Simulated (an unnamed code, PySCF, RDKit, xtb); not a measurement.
# C5H6OS: which of the isomers drawn lies lowest?

Which of a sample of isomers of C5H6OS is the most stable in the gas at 298.15 K, and what are its properties? The sample is small against all isomers, and the most stable one of this formula need not be in it.

Plan: many cheap relaxations first (GFN2-xTB), then density-functional screening, relaxation at B3LYP-D3(BJ)/def2-SVP, vibrations (at GFN2-xTB) and a final energy. The numbers are computed, not measured.

### Step 1. Candidates

Isomers were taken from a list of plausible structures; this is a sample, not all of them. That gives 6 candidates.

```tsv
label	SMILES	spin
c247	CCC(=O)C=C=S	singlet
c398	C/C=C(\O)C#CS	singlet
c491	C/C=C(\O)C=C=S	singlet
c701	CCC(=O)C#CS	singlet
c801	C/C=C(/O)C#CS	singlet
c890	C/C=C(/O)C=C=S	singlet
```

Candidates are built by distance geometry, with a force field where one applies, in up to four conformers (letters a to d).

### Step 2. Cheap relaxation of all starts

All 14 starts are relaxed the same way. One of them, c890b (taken from a list of tautomers, embedded by distance geometry and MMFF94), in full:

start.xyz reads:

```xyz
13
c890b
C     -1.662308    -0.479178    -1.405916
C     -0.869408     0.722527    -0.870878
C     -0.023186     0.725632     0.182350
C      0.347742    -0.398325     1.049451
C     -0.550565    -1.226193     1.614836
O      0.695199     1.906409     0.518457
S     -1.716795    -2.293714     2.355190
H     -2.734786    -0.385618    -1.090989
H     -1.582557    -0.467313    -2.475851
H     -1.295326    -1.443022    -1.084814
H     -1.016003     1.636097    -1.430769
H      0.407170     2.555040    -0.088649
H      1.342568    -0.424263     1.356297
```

Started as:

```bash
xtb start.xyz --gfn 2 --opt
```

The program printed, cut to the lines that bear on the results:

```text
* xtb version 6.7.1
[...]
          :  # basis functions                  40          :
[...]
          :  # electrons                        38          :
[...]
          :  Hamiltonian                  GFN2-xTB          :
[...]
          :  net charge                          0          :
          :  unpaired electrons                  0          :
[...]
   *** convergence criteria satisfied after 12 iterations ***
[...]
   *** GEOMETRY OPTIMIZATION CONVERGED AFTER 22 ITERATIONS ***
[...]
   *** convergence criteria satisfied after 3 iterations ***
[...]
         ::                     SUMMARY                     ::
         :::::::::::::::::::::::::::::::::::::::::::::::::::::
         :: total energy             -21.000098216183 Eh    ::
         :: gradient norm              0.000588886123 Eh/a0 ::
         :: HOMO-LUMO gap              1.665514103270 eV    ::
         ::.................................................::
         :: SCC energy               -21.300425521756 Eh    ::
         :: -> isotropic ES            0.023879705928 Eh    ::
         :: -> anisotropic ES          0.002717558115 Eh    ::
         :: -> anisotropic XC          0.008236503299 Eh    ::
         :: -> dispersion             -0.009450736064 Eh    ::
         :: repulsion energy           0.300327305573 Eh    ::
         :: add. restraining           0.000000000000 Eh    ::
         :: total charge              -0.000000000000 e     ::
         :::::::::::::::::::::::::::::::::::::::::::::::::::::
[...]
        19        2.0000           -0.3582922              -9.7496 (HOMO)
        20                         -0.2970857              -8.0841 (LUMO)
[...]
     #   Z          covCN         q      C6AA      α(0)
     1   6          3.755    -0.101    22.478     6.760
     2   6          2.889    -0.092    30.317     9.027
     3   6          2.820     0.142    24.893     8.175
     4   6          2.904    -0.075    29.881     8.963
     5   6          1.961     0.075    29.180     8.723
     6   8          1.661    -0.401    20.868     6.167
     7  16          0.989    -0.120   144.130    20.305
     8   1          0.924     0.046     2.372     2.408
     9   1          0.925     0.046     2.370     2.407
    10   1          0.925     0.045     2.383     2.414
    11   1          0.925     0.029     2.605     2.524
    12   1          0.805     0.294     0.741     1.352
    13   1          0.925     0.112     1.677     2.025
[...]
     #   Z sym  total        # sym  WBO       # sym  WBO       # sym  WBO
 ---------------------------------------------------------------------------
     1   6      3.997 --     2      1.042     9      0.981    10      0.966
                             8      0.965
     2   6      3.976 --     3      1.713     1      1.042    11      0.961
                             6      0.106
     3   6      3.933 --     2      1.713     4      1.067     6      1.046
     4   6      3.967 --     5      1.763     3      1.067    13      0.881
                             7      0.209
     5   6      3.915 --     7      1.981     4      1.763
     6   8      2.096 --     3      1.046    12      0.892     2      0.106
     7  16      2.372 --     5      1.981     4      0.209
     8   1      0.998 --     1      0.965
     9   1      0.998 --     1      0.981
    10   1      0.998 --     1      0.966
[...]
molecular dipole:
                 x           y           z       tot (Debye)
 q only:        0.081       0.493      -0.430
   full:        0.077       0.693      -0.605       2.345
molecular quadrupole (traceless):
[...]
          | TOTAL ENERGY              -21.000098216183 Eh   |
          | GRADIENT NORM               0.000588886123 Eh/α |
          | HOMO-LUMO GAP               1.665514103270 eV   |
           -------------------------------------------------
[...]
```

### Step 3. The minima found

14 of the 14 relaxations converged. 14 distinct structures remain:

```tsv
label	start	SMILES after	spin	energy (kcal/mol)
c247b	drawn	CCC(=O)C=C=S	singlet	0.0
c247a	drawn	CCC(=O)C=C=S	singlet	0.2
c247c	drawn	CCC(=O)C=C=S	singlet	0.9
c890b	drawn	C/C=C(/O)C=C=S	singlet	10.4
c890a	drawn	C/C=C(/O)C=C=S	singlet	11.0
c491a	drawn	C/C=C(\O)C=C=S	singlet	11.1
c491b	drawn	C/C=C(\O)C=C=S	singlet	11.1
c491c	drawn	C/C=C(\O)C=C=S	singlet	11.3
c890c	drawn	C/C=C(/O)C=C=S	singlet	11.9
c491d	drawn	C/C=C(\O)C=C=S	singlet	12.7
c701b	drawn	CCC(=O)C#CS	singlet	15.4
c701a	drawn	CCC(=O)C#CS	singlet	15.4
c801a	drawn	C/C=C(/O)C#CS	singlet	22.6
c398a	drawn	C/C=C(\O)C#CS	singlet	23.6
```

### Step 4. Screening with a density functional

A choice of the minima (the low ones first, few conformers of a pattern, up to a cap) and the lowest that fell apart get a single point at r2SCAN-D4/def2-SVP on the tight-binding geometry, and one at HF/STO-3G for comparison. The lowest singlets are also tried as triplets at the same geometry (label ending in t). Within 40 kcal/mol but not screened, among others: c247c, c491c, c890c, c491d. The first, c247b:

input.yaml reads:

```yaml
basis:
  gaussian:
    orbitals: def2-SVP
crystal:
  periodic: [false, false, false]
  atoms:
    - symbol: C
      position_ang: [-0.959071, 2.115390, -0.160317]
    - symbol: C
      position_ang: [-0.305624, 1.745576, 1.172300]
    - symbol: C
      position_ang: [1.001049, 1.025713, 0.923745]
    - symbol: C
      position_ang: [0.879757, -0.395683, 0.554786]
    - symbol: C
      position_ang: [-0.233165, -1.073479, 0.507470]
    - symbol: O
      position_ang: [2.078529, 1.566158, 0.990477]
    - symbol: S
      position_ang: [-1.585925, -1.831620, 0.477696]
    - symbol: H
      position_ang: [-1.890028, 2.647468, 0.018578]
    - symbol: H
      position_ang: [-0.298664, 2.757541, -0.738239]
    - symbol: H
      position_ang: [-1.176723, 1.223994, -0.744497]
    - symbol: H
      position_ang: [-0.093685, 2.654008, 1.738379]
    - symbol: H
      position_ang: [-0.974549, 1.104940, 1.748896]
    - symbol: H
      position_ang: [1.815588, -0.883598, 0.321235]
hamiltonian:
  xc: {name: r2SCAN}
  dispersion: d4
scf:
  lower_state_search: off
output:
  orbitals: {seedname: orbitals}
```

Started as:

```bash
dft run input.yaml --threads 2 --pin off --max-ram 5220MiB --events-out events.jsonl --progress --plain --runs-dir runs
```

The program printed, cut to the lines that bear on the results:

```text
Warning: RAYON_NUM_THREADS=2 ignored (pool sized by the plan → 2); use --threads N
Functional definition: r2SCAN
  name "r2SCAN"
[...]
1486 factors; their error is unknown
[...]
mean field -18150.40495259 eV, -667.0150792213 hartree, gradient 5.6e-6 eV, S^2 0.000000; 0 other end points of the search recorded, 0 dependent functions left out
reference -18150.40496170 eV, -667.0150795563 hartree; 30, 30 occupied and 102, 102 virtual orbitals, 1486 factors
Total energy: -18150.49320592 eV, -667.0183224714 hartree
Checks for a lower state left out: stability, starts, cluster_reference, orbital_swaps, neighbouring_geometries, increment
```

Run time: 3.6 s. Hardware: 2 threads of Arm Neoverse V2, shared host; peak memory 0.16 GiB.

Relative energies in kcal/mol, each column from its lowest structure that stays in one piece:

```tsv
label	SMILES	spin	GFN2-xTB	HF/STO-3G	r2SCAN-D4/def2-SVP
c247a	CCC(=O)C=C=S	singlet	0.2	0.0	0.0
c247b	CCC(=O)C=C=S	singlet	0.0	1.0	1.4
c491b	C/C=C(\O)C=C=S	singlet	11.1	18.7	15.9
c890a	C/C=C(/O)C=C=S	singlet	11.0	18.9	16.8
c491a	C/C=C(\O)C=C=S	singlet	11.1	20.0	18.4
c890b	C/C=C(/O)C=C=S	singlet	10.4	21.8	19.7
c701a	CCC(=O)C#CS	singlet	15.4	3.9	25.1
c701b	CCC(=O)C#CS	singlet	15.4	4.4	26.6
c801a	C/C=C(/O)C#CS	singlet	22.6	20.9	38.2
c398a	C/C=C(\O)C#CS	singlet	23.6	22.0	38.5
c247at	CCC(=O)C=C=S	triplet	–	–	53.9
c491bt	C/C=C(\O)C=C=S	triplet	–	–	56.4
```

Measured from c247a, GFN2-xTB misplaces c801a by 16 kcal/mol against r2SCAN-D4/def2-SVP, so minima dropped on its energies alone could hide the lowest isomer.

### Step 5. Relaxing the best candidates

3 candidates are relaxed at B3LYP-D3(BJ)/def2-SVP (chosen among the lowest in one piece, one conformer a pattern). The first, c247a:

input.yaml reads:

```yaml
crystal:
  periodic: [false, false, false]
  atoms:
    - {symbol: C, position_ang: [0.332262, 0.035686, 1.508866]}
    - {symbol: C, position_ang: [-0.567527, 0.223702, 0.295831]}
    - {symbol: C, position_ang: [0.113558, -0.202341, -0.987034]}
    - {symbol: C, position_ang: [-0.709869, -0.052811, -2.203578]}
    - {symbol: C, position_ang: [-1.929130, 0.406267, -2.234177]}
    - {symbol: O, position_ang: [1.237823, -0.635522, -1.043156]}
    - {symbol: S, position_ang: [-3.377016, 0.960786, -2.197829]}
    - {symbol: H, position_ang: [1.241192, 0.621118, 1.397400]}
    - {symbol: H, position_ang: [0.614437, -1.009145, 1.609588]}
    - {symbol: H, position_ang: [-0.181161, 0.350756, 2.413645]}
    - {symbol: H, position_ang: [-0.859421, 1.271969, 0.191154]}
    - {symbol: H, position_ang: [-1.485382, -0.360492, 0.402077]}
    - {symbol: H, position_ang: [-0.223401, -0.357742, -3.118944]}
basis:
  gaussian: {orbitals: def2-SVP}
hamiltonian: {xc: {name: B3LYP}, dispersion: d3bj}
scf: {lower_state_search: "off"}
relax: {f_tol: 0.006}
```

Started as:

```bash
dft run input.yaml --threads 2 --pin off --max-ram 5220MiB --events-out events.jsonl --progress --plain --runs-dir runs
```

The program printed, cut to the lines that bear on the results:

```text
Warning: RAYON_NUM_THREADS=2 ignored (pool sized by the plan → 2); use --threads N
[...]
Functional definition: B3LYP
  name "B3LYP"
[...]
1475 factors; integrals over basis functions are off by at most 3.1e-4 eV
[...]
mean field -18155.79606285 eV, -667.2131988690 hartree, gradient 4.3e-6 eV, S^2 0.000000; 0 other end points of the search recorded, 0 dependent functions left out
[...]
reference -18155.79630315 eV, -667.2132077000 hartree; 30, 30 occupied and 102, 102 virtual orbitals, 1475 factors
relax step   1: F+E_penalty+E_count = -18156.36019629 eV  Δ(F+E_penalty+E_count) = +0.000e0 eV  max|allowed force component| = 7.877e-1 eV/Å  Δτ_max = 0.0000 Å  (18 SCF iters, accepted)
[...]
relax step   3: F+E_penalty+E_count = -18156.41479191 eV  Δ(F+E_penalty+E_count) = -3.661e-3 eV  max|allowed force component| = 7.446e-2 eV/Å  Δτ_max = 0.0151 Å  (24 SCF iters, accepted)
[...]
Atom 4 at    -1.953655     0.411874    -2.270579 Å, force    -0.001142     0.000333    -0.001234 eV/Å
Atom 5 at     1.225883    -0.634436    -1.045330 Å, force     0.000368    -0.000449     0.000151 eV/Å
Atom 6 at    -3.409928     0.963257    -2.280472 Å, force     0.000772    -0.000267     0.000292 eV/Å
Atom 7 at     1.274692     0.618791     1.424280 Å, force     0.000078     0.000033    -0.000026 eV/Å
Atom 8 at     0.646409    -1.021413     1.638516 Å, force     0.000070    -0.000025    -0.000106 eV/Å
Atom 9 at    -0.159389     0.347991     2.452830 Å, force    -0.000240     0.000079    -0.000063 eV/Å
Atom 10 at    -0.871788     1.275007     0.215750 Å, force    -0.000080     0.000073    -0.000016 eV/Å
Atom 11 at    -1.494363    -0.351600     0.427561 Å, force    -0.000048    -0.000250     0.000062 eV/Å
Atom 12 at    -0.225057    -0.360702    -3.160286 Å, force    -0.000086    -0.000032    -0.000455 eV/Å
Dipole moment:    -0.466774     0.180479     0.023484 e Å
Checks for a lower state left out: stability, starts, cluster_reference, orbital_swaps, neighbouring_geometries, increment
```

Wall time 28 s (2 threads of Arm Neoverse V2, shared host); peak memory 0.32 GiB.

Energy change by step (eV): 0.0000, -0.0509, -0.0546, -0.0547, -0.0551, -0.0552, -0.0552, -0.0552, -0.0552.

After the run. Bond lengths: C1–C2 1.523 Å, C2–C3 1.522 Å, C3–C4 1.493 Å, C4–C5 1.322 Å, C3–O6 1.213 Å, C5–S7 1.557 Å, C1–H8 1.100 Å, C1–H9 1.100 Å, C1–H10 1.100 Å, C2–H11 1.105 Å, C2–H12 1.105 Å, C4–H13 1.095 Å. Some angles: C1–C2–C3 113.2°, C2–C3–C4 117.2°, C2–C3–O6 122.6°, C4–C3–O6 120.2°, C3–C4–C5 124.6°, C4–C5–S7 178.7°, C1–C2–H11 111.4°, C1–C2–H12 111.4°, C3–C2–H11 107.6°, C3–C2–H12 107.7°.

### Step 6. Ranking at B3LYP-D3(BJ)/def2-SVP

```tsv
label	spin	r2SCAN-D4/def2-SVP (kcal/mol)	B3LYP-D3(BJ)/def2-SVP, relaxed (kcal/mol)	time
c247a	singlet	0.0	0.0	28 s
c491b	singlet	15.9	15.1	24 s
c890a	singlet	16.8	15.9	21 s
```

c247a: Bond lengths: C1–C2 1.523 Å, C2–C3 1.522 Å, C3–C4 1.493 Å, C4–C5 1.322 Å, C3–O6 1.213 Å, C5–S7 1.557 Å, C1–H8 1.100 Å, C1–H9 1.100 Å, C1–H10 1.100 Å, C2–H11 1.105 Å, C2–H12 1.105 Å, C4–H13 1.095 Å. Some angles: C1–C2–C3 113.2°, C2–C3–C4 117.2°, C2–C3–O6 122.6°, C4–C3–O6 120.2°, C3–C4–C5 124.6°, C4–C5–S7 178.7°, C1–C2–H11 111.4°, C1–C2–H12 111.4°, C3–C2–H11 107.6°, C3–C2–H12 107.7°.

c491b: Bond lengths: C1–C2 1.498 Å, C2–C3 1.353 Å, C3–C4 1.460 Å, C4–C5 1.325 Å, C3–O6 1.362 Å, C5–S7 1.560 Å, C1–H8 1.104 Å, C1–H9 1.104 Å, C1–H10 1.105 Å, C2–H11 1.092 Å, O6–H12 0.966 Å, C4–H13 1.095 Å. Some angles: C1–C2–C3 125.9°, C2–C3–C4 122.5°, C2–C3–O6 125.0°, C4–C3–O6 112.5°, C3–C4–C5 124.3°, C4–C5–S7 179.1°, C1–C2–H11 117.3°, C3–C2–H11 116.8°, C2–C1–H8 113.3°, C2–C1–H9 111.7°.

c890a: Bond lengths: C1–C2 1.498 Å, C2–C3 1.352 Å, C3–C4 1.460 Å, C4–C5 1.325 Å, C3–O6 1.366 Å, C5–S7 1.559 Å, C1–H8 1.100 Å, C1–H9 1.105 Å, C1–H10 1.105 Å, C2–H11 1.098 Å, O6–H12 0.966 Å, C4–H13 1.093 Å. Some angles: C1–C2–C3 127.3°, C2–C3–C4 125.0°, C2–C3–O6 123.0°, C4–C3–O6 112.0°, C3–C4–C5 123.9°, C4–C5–S7 179.0°, C1–C2–H11 116.3°, C3–C2–H11 116.5°, C2–C1–H8 112.7°, C2–C1–H9 111.5°.

### Step 7. Vibrations and thermal terms

The lowest few in one piece go on as finalists. In this search the thermal terms come from GFN2-xTB at its own nearest minimum. The first, c247a:

start.xyz reads:

```xyz
13
c247a
C      0.350249     0.032317     1.530161
C     -0.555833     0.221564     0.321346
C      0.095846    -0.197897    -0.988022
C     -0.716701    -0.052522    -2.231911
C     -1.953655     0.411874    -2.270579
O      1.225883    -0.634436    -1.045330
S     -3.409928     0.963257    -2.280472
H      1.274692     0.618791     1.424280
H      0.646409    -1.021413     1.638516
H     -0.159389     0.347991     2.452830
H     -0.871788     1.275007     0.215750
H     -1.494363    -0.351600     0.427561
H     -0.225057    -0.360702    -3.160286
```

Started as:

```bash
xtb start.xyz --gfn 2 --ohess tight
```

The program printed, cut to the lines that bear on the results:

```text
* xtb version 6.7.1
[...]
          :  # basis functions                  40          :
[...]
          :  # electrons                        38          :
[...]
          :  Hamiltonian                  GFN2-xTB          :
[...]
          :  net charge                          0          :
          :  unpaired electrons                  0          :
[...]
   *** convergence criteria satisfied after 12 iterations ***
[...]
   *** GEOMETRY OPTIMIZATION CONVERGED AFTER 9 ITERATIONS ***
[...]
   *** convergence criteria satisfied after 3 iterations ***
[...]
         ::                     SUMMARY                     ::
         :::::::::::::::::::::::::::::::::::::::::::::::::::::
         :: total energy             -21.016333330754 Eh    ::
         :: gradient norm              0.000137298066 Eh/a0 ::
         :: HOMO-LUMO gap              2.259372270689 eV    ::
         ::.................................................::
         :: SCC energy               -21.308436734310 Eh    ::
         :: -> isotropic ES            0.027096767581 Eh    ::
         :: -> anisotropic ES          0.002367194991 Eh    ::
         :: -> anisotropic XC          0.009274467906 Eh    ::
         :: -> dispersion             -0.008951575273 Eh    ::
         :: repulsion energy           0.292103403556 Eh    ::
         :: add. restraining           0.000000000000 Eh    ::
         :: total charge              -0.000000000000 e     ::
         :::::::::::::::::::::::::::::::::::::::::::::::::::::
[...]
        19        2.0000           -0.3975150             -10.8169 (HOMO)
        20                         -0.3144844              -8.5576 (LUMO)
[...]
molecular dipole:
                 x           y           z       tot (Debye)
 q only:       -0.596       0.247       0.155
   full:       -0.722       0.284       0.069       1.979
molecular quadrupole (traceless):
[...]
          | TOTAL ENERGY              -21.016333330754 Eh   |
          | TOTAL ENTHALPY            -20.912277393210 Eh   |
          | TOTAL FREE ENERGY         -20.955116682371 Eh   |
          | GRADIENT NORM               0.000137318511 Eh/α |
[...]
```

### Step 8. Zero-point energy and free-energy terms

As xtb prints them, at 298.15 K, with its own treatment of low modes:

```tsv
label	SMILES	spin	lowest mode (cm⁻¹)	zero-point (kcal/mol)	G − E (kcal/mol)
c247a	CCC(=O)C=C=S	singlet	47	59.6	38.4
c491b	C/C=C(\O)C=C=S	singlet	53i	58.7	38.3
c890a	C/C=C(/O)C=C=S	singlet	46	58.8	37.6
```

c491b keeps an imaginary mode, so the thermal terms were not taken at a true minimum.

### Step 9. Last filter: a higher level

Each finalist gets a single point at CCSD(T)/def2-SVP + MP2/def2-TZVPP - MP2/def2-SVP.

c247a, CCSD(T)/def2-SVP:

input.yaml reads:

```yaml
crystal:
  periodic: [false, false, false]
  atoms:
    - symbol: C
      position_ang: [0.350249, 0.032317, 1.530161]
    - symbol: C
      position_ang: [-0.555833, 0.221564, 0.321346]
    - symbol: C
      position_ang: [0.095846, -0.197897, -0.988022]
    - symbol: C
      position_ang: [-0.716701, -0.052522, -2.231911]
    - symbol: C
      position_ang: [-1.953655, 0.411874, -2.270579]
    - symbol: O
      position_ang: [1.225883, -0.634436, -1.045330]
    - symbol: S
      position_ang: [-3.409928, 0.963257, -2.280472]
    - symbol: H
      position_ang: [1.274692, 0.618791, 1.424280]
    - symbol: H
      position_ang: [0.646409, -1.021413, 1.638516]
    - symbol: H
      position_ang: [-0.159389, 0.347991, 2.452830]
    - symbol: H
      position_ang: [-0.871788, 1.275007, 0.215750]
    - symbol: H
      position_ang: [-1.494363, -0.351600, 0.427561]
    - symbol: H
      position_ang: [-0.225057, -0.360702, -3.160286]
basis:
  gaussian:
    orbitals: def2-SVP
correlation:
  method: ccsd_t
  frozen_orbitals: {O: 1, S: 5, H: 0, C: 1}
```

Started as:

```bash
dft run input.yaml --threads 2 --pin off --max-ram 5220MiB --events-out events.jsonl --progress --plain --runs-dir runs
```

The program printed, cut to the lines that bear on the results:

```text
Warning: RAYON_NUM_THREADS=2 ignored (pool sized by the plan → 2); use --threads N
Functional definition: HF
  name "HF"
[...]
1332 factors; integrals over basis functions are off by at most 1.2e-3 eV
[...]
mean field -18091.55539356 eV, -664.8523978166 hartree, gradient 1.3e-6 eV, S^2 0.000000; 0 other end points of the search recorded, 0 dependent functions left out; unrestricted orbitals would lower it
11 core orbitals not correlated: weight in the atoms' cores, before any rotation towards them, 1.000 or more for the frozen orbitals, at most 0.000 for the correlated occupied ones
reference -18091.55539356 eV, -664.8523978166 hartree; 19, 19 occupied and 102, 102 virtual orbitals, 1332 factors
second order -26.57831335 eV of doubles, -0.00000000 eV of singles
cycle   1  -26.92361609 eV  change   -3.5e-1 eV  update   1.5e-1
[...]
cycle  12  -27.96409281 eV  change    1.6e-5 eV  update   2.0e-5
perturbative correction -1.13727927 eV, -0.0417942424 hartree
Total energy: -18120.65676564 eV, -665.9218535150 hartree
```

It took 42 s on 2 threads of Arm Neoverse V2, shared host; peak memory 0.93 GiB.

### Step 10. c247a at MP2/def2-TZVPP

Changes to input.yaml since step 9:

```diff
@@ -31,5 +31,8 @@
   gaussian:
-    orbitals: def2-SVP
+    orbitals: def2-TZVPP
+magnetization:
+  spin_polarized: false
+  initial_magnetization: 0
 correlation:
-  method: ccsd_t
+  method: mp2
   frozen_orbitals: {O: 1, S: 5, H: 0, C: 1}
```

Started as:

```bash
dft run input.yaml --threads 2 --pin off --max-ram 5220MiB --events-out events.jsonl --progress --plain --runs-dir runs
```

The program printed:

```text
Warning: RAYON_NUM_THREADS=2 ignored (pool sized by the plan → 2); use --threads N
[... 2 set-up lines as earlier in the session ...]
  exchange = exact_x
  correlation = 0
1874 factors; integrals over basis functions are off by at most 1.1e-3 eV
mean field evaluation 1: about -18097.5352 eV, gradient 4.6e1 eV
mean field evaluation 2: about -18097.9311 eV, gradient 4.6e1 eV
mean field evaluation 4: about -18103.4053 eV, gradient 6.6e0 eV
mean field evaluation 8: about -18103.6067 eV, gradient 1.0e0 eV
mean field evaluation 16: about -18103.6196 eV, gradient 1.1e-6 eV
mean field -18103.61958754 eV, -665.2957487680 hartree, gradient 1.4e-6 eV, S^2 0.000000; 0 other end points of the search recorded, 0 dependent functions left out; unrestricted orbitals would lower it
11 core orbitals not correlated: weight in the atoms' cores, before any rotation towards them, 1.000 or more for the frozen orbitals, at most 0.000 for the correlated occupied ones
reference -18103.61958754 eV, -665.2957487680 hartree; 19, 19 occupied and 282, 282 virtual orbitals, 1874 factors
second order -32.82685259 eV of doubles, -0.00000000 eV of singles
Total energy: -18136.44644013 eV, -666.5021133499 hartree
```

Run time: 16 s. Hardware: 2 threads of Arm Neoverse V2, shared host; peak memory 0.97 GiB.

[end of part 1 of 2]
